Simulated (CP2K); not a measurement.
# PM3 run of C2H7NSi (SMILES C=NC[SiH3])

Aim: the energy change on altering one bond length of C2H7NSi at PM3, from 2 runs. 

The results are computed with CP2K 2026.2.

2 further runs of the same task are left out: 1 that didn't finish, 1 set aside as unsound or not needed. Runs told in other sessions of the task aren't counted.

## (1) The system as given

The species is C2H7NSi (11 atoms), meant as a singlet with charge 0. As SMILES, `C=NC[SiH3]`. The coordinates come from a PBE0-D4/def2-TZVP relaxation. This is one conformer, not always the lowest.

Bond lengths: C1–N2 1.259 Å, N2–C3 1.436 Å, C3–Si4 1.892 Å, C1–H5 1.089 Å, C1–H6 1.099 Å, C3–H7 1.095 Å, C3–H8 1.102 Å, Si4–H9 1.487 Å, Si4–H10 1.484 Å, Si4–H11 1.488 Å. Some angles: C1–N2–C3 118.6°, N2–C3–Si4 109.5°, N2–C1–H5 119.2°, N2–C1–H6 123.3°, N2–C3–H7 109.0°, N2–C3–H8 113.6°, Si4–C3–H7 106.9°, Si4–C3–H8 109.5°, C3–Si4–H9 109.5°, C3–Si4–H10 110.5°.

## (2) A single-point energy at PM3

Contents of run.inp:

```
&GLOBAL
   PROJECT run
   RUN_TYPE ENERGY
   PRINT_LEVEL MEDIUM
&END

&FORCE_EVAL
   METHOD Quickstep
   &DFT
      &QS
         METHOD PM3
         EPS_DEFAULT 1.0E-10
         &SE
            &COULOMB
               CUTOFF [angstrom] 50
               RC_RANGE [angstrom] 0
            &END
            &EXCHANGE
               CUTOFF [angstrom] 50
               RC_RANGE [angstrom] 0
            &END
         &END
      &END
      &POISSON
         PERIODIC NONE
         POISSON_SOLVER ANALYTIC
      &END
      # SCF settings
      &SCF
         SCF_GUESS ATOMIC
         EPS_SCF 1.0E-06
         MAX_SCF 100
         ADDED_MOS 2
         &DIAGONALIZATION
            ALGORITHM STANDARD
         &END
         &MIXING
            METHOD DIRECT_P_MIXING
            ALPHA 0.4
         &END
      &END
      # extra output
      &PRINT
         &MOMENTS
            PERIODIC F
            REFERENCE COM
            MAX_MOMENT 1
         &END
         &MO ON
            ENERGIES T
            OCCUPATION_NUMBERS T
            NDIGITS 6
            &EACH
               QS_SCF 0
            &END
            ADD_LAST NUMERIC
         &END
         &HIRSHFELD OFF
         &END
      &END
   &END
   &SUBSYS
      &CELL
         ABC 12.9 15.2 13.3
         PERIODIC NONE
      &END
      &COORD
         C     -0.639400     1.869300     0.363900
         N     -0.998600     0.713100     0.018000
         C     -0.299000    -0.417000     0.562600
         Si     0.706300    -1.257400    -0.802700
         H     -1.145900     2.733500    -0.063200
         H      0.166900     2.059000     1.086600
         H     -1.029900    -1.151400     0.917900
         H      0.365200    -0.161700     1.404500
         H      1.729600    -0.311300    -1.319900
         H     -0.179800    -1.683000    -1.914500
         H      1.389900    -2.450100    -0.232400
      &END
      &TOPOLOGY
         &CENTER_COORDINATES
         &END
      &END
   &END
&END
```

The run is started by

```sh
$ OMP_NUM_THREADS=1 cp2k.psmp -i run.inp -o run.out
```

Standard output:

```text
CP2K| version string:                                       CP2K version 2026.2
[...]
 GLOBAL| Method name                                                        CP2K
[...]
 GLOBAL| Run type                                                         ENERGY
[...]
                             - Atoms:                                         11
[...]
                             - Spherical basis functions:                     23
[...]
 Number of electrons:                                                         24
[...]
     1 P_Mix/Diag. 0.40E+00    0.0     0.67514021       -15.0203626827 -1.50E+01
[...]
    16 DIIS/Diag.  0.26E-06    0.0     0.00000086       -21.2630314172 -5.89E-12
  *** SCF run converged in    16 steps ***
  Core-core repulsion energy [eV]:                           1391.40959697961148
  Core Hamiltonian energy [eV]:                              -857.76767699128254
  Two-electron integral energy [eV]:                        -2224.47685967041298
  Electronic energy [eV]:                                   -1970.00610682648926
  Total energy [eV]:                                         -578.59650984687744
  Atomic reference energy [eV]:                               579.61192581010710
  Heat of formation [kcal/mol]:                                23.41605024458003
[...]
 SE_DIPOLE| Moment [Debye]         -1.13356533      -0.06449777      -1.09393694
 SE_DIPOLE| Derivative [a.u.]       0.00000000       0.00000000       0.00000000
 ENERGY| Total FORCE_EVAL ( QS ) energy [hartree]            -21.263031417179128
[...]
```

Run time: 0.24 s. Hardware: 1 thread of Arm Neoverse V2, shared host.

## (3) The distorted shape

Contents of qs.inp:

```
&global
 project_name qs
 run_type ENERGY
 print_level MEDIUM
&end

&force_eval
 method Quickstep
 &dft
  charge 0
  multiplicity 1
  &qs
   method PM3
   eps_default 1.0E-10
   &se
    &coulomb
     cutoff [angstrom] 50
     rc_range [angstrom] 0
    &end
    &exchange
     cutoff [angstrom] 50
     rc_range [angstrom] 0
    &end
   &end
  &end
  &poisson
   periodic NONE
   poisson_solver ANALYTIC
  &end
  &scf
   scf_guess ATOMIC
   eps_scf 1.0E-06
   max_scf 100
   added_mos 2
   &diagonalization
    algorithm STANDARD
   &end
   &mixing
    method DIRECT_P_MIXING
    alpha 0.4
   &end
  &end
  &print
   &moments
    periodic F
    reference COM
    max_moment 1
   &end
   &mo ON
    energies T
    occupation_numbers T
    ndigits 6
    &each
     qs_scf 0
    &end
    add_last NUMERIC
   &end
   &hirshfeld OFF
   &end
  &end
 &end
 &subsys
  &cell
   abc [angstrom] 12.9 15.2 13.5
   periodic NONE
  &end
  &coord
   C     -0.506460     1.933152     0.530701
   N     -0.865660     0.776952     0.184801
   C     -0.166060    -0.353148     0.729401
   Si     0.839240    -1.193548    -0.635899
   H     -1.012960     2.797352     0.103601
   H      0.299840     2.122852     1.253401
   H     -0.896960    -1.087548     1.084701
   H      0.498140    -0.097848     1.571301
   H      1.862540    -0.247448    -1.153099
   H     -0.179800    -1.683000    -1.914500
   H      1.522840    -2.386248    -0.065599
  &end
  &topology
   &center_coordinates
   &end
  &end
 &end
&end
```

The run is started by

```sh
$ OMP_NUM_THREADS=1 cp2k.psmp -i qs.inp -o qs.out
```

Standard output:

```text
CP2K| version string:                                       CP2K version 2026.2
[...]
 GLOBAL| Method name                                                        CP2K
[...]
 GLOBAL| Run type                                                         ENERGY
[...]
                             - Atoms:                                         11
[...]
                             - Spherical basis functions:                     23
[...]
 Number of electrons:                                                         24
[...]
     1 P_Mix/Diag. 0.40E+00    0.0     0.67793706       -15.0448031826 -1.50E+01
[...]
    16 DIIS/Diag.  0.25E-06    0.0     0.00000083       -21.2515541382 -5.67E-12
  *** SCF run converged in    16 steps ***
  Core-core repulsion energy [eV]:                           1386.17217899429897
  Core Hamiltonian energy [eV]:                              -857.43704249891675
  Two-electron integral energy [eV]:                        -2214.03866739799150
  Electronic energy [eV]:                                   -1964.45637619791250
  Total energy [eV]:                                         -578.28419720361342
  Atomic reference energy [eV]:                               579.61192581010710
  Heat of formation [kcal/mol]:                                30.61815146369894
[...]
 SE_DIPOLE| Moment [Debye]         -1.12013407      -0.07718856      -1.10602591
 SE_DIPOLE| Derivative [a.u.]       0.00000000       0.00000000       0.00000000
 ENERGY| Total FORCE_EVAL ( QS ) energy [hartree]            -21.251554138224467
[...]
```

Wall time 0.24 s (1 thread of Arm Neoverse V2, shared host).

## (4) Summary of results

At PM3:

| quantity | value |
| --- | --- |
| first shape: total energy | -21.26303 Eh |
| first shape: dipole moment | 1.58 D |
| first shape: HOMO energy | -9.84 eV |
| first shape: LUMO energy | 0.32 eV |
| first shape: HOMO–LUMO gap | 10.16 eV |
| first shape: heat of formation | 23.4 kcal/mol |
| distorted shape: total energy | -21.25155 Eh |
| distorted shape: dipole moment | 1.58 D |
| distorted shape: HOMO energy | -9.85 eV |
| distorted shape: LUMO energy | 0.24 eV |
| distorted shape: HOMO–LUMO gap | 10.09 eV |
| distorted shape: heat of formation | 30.6 kcal/mol |
| energy change with the Si4–H10 bond stretched from 1.484 to 1.707 Å | 0.312 eV |

What this shows: With the Si4–H10 bond stretched from 1.484 to 1.707 Å the energy rises by 0.31 eV (30.1 kJ/mol). The first shape isn't relaxed at this level, so the change isn't measured from a minimum.
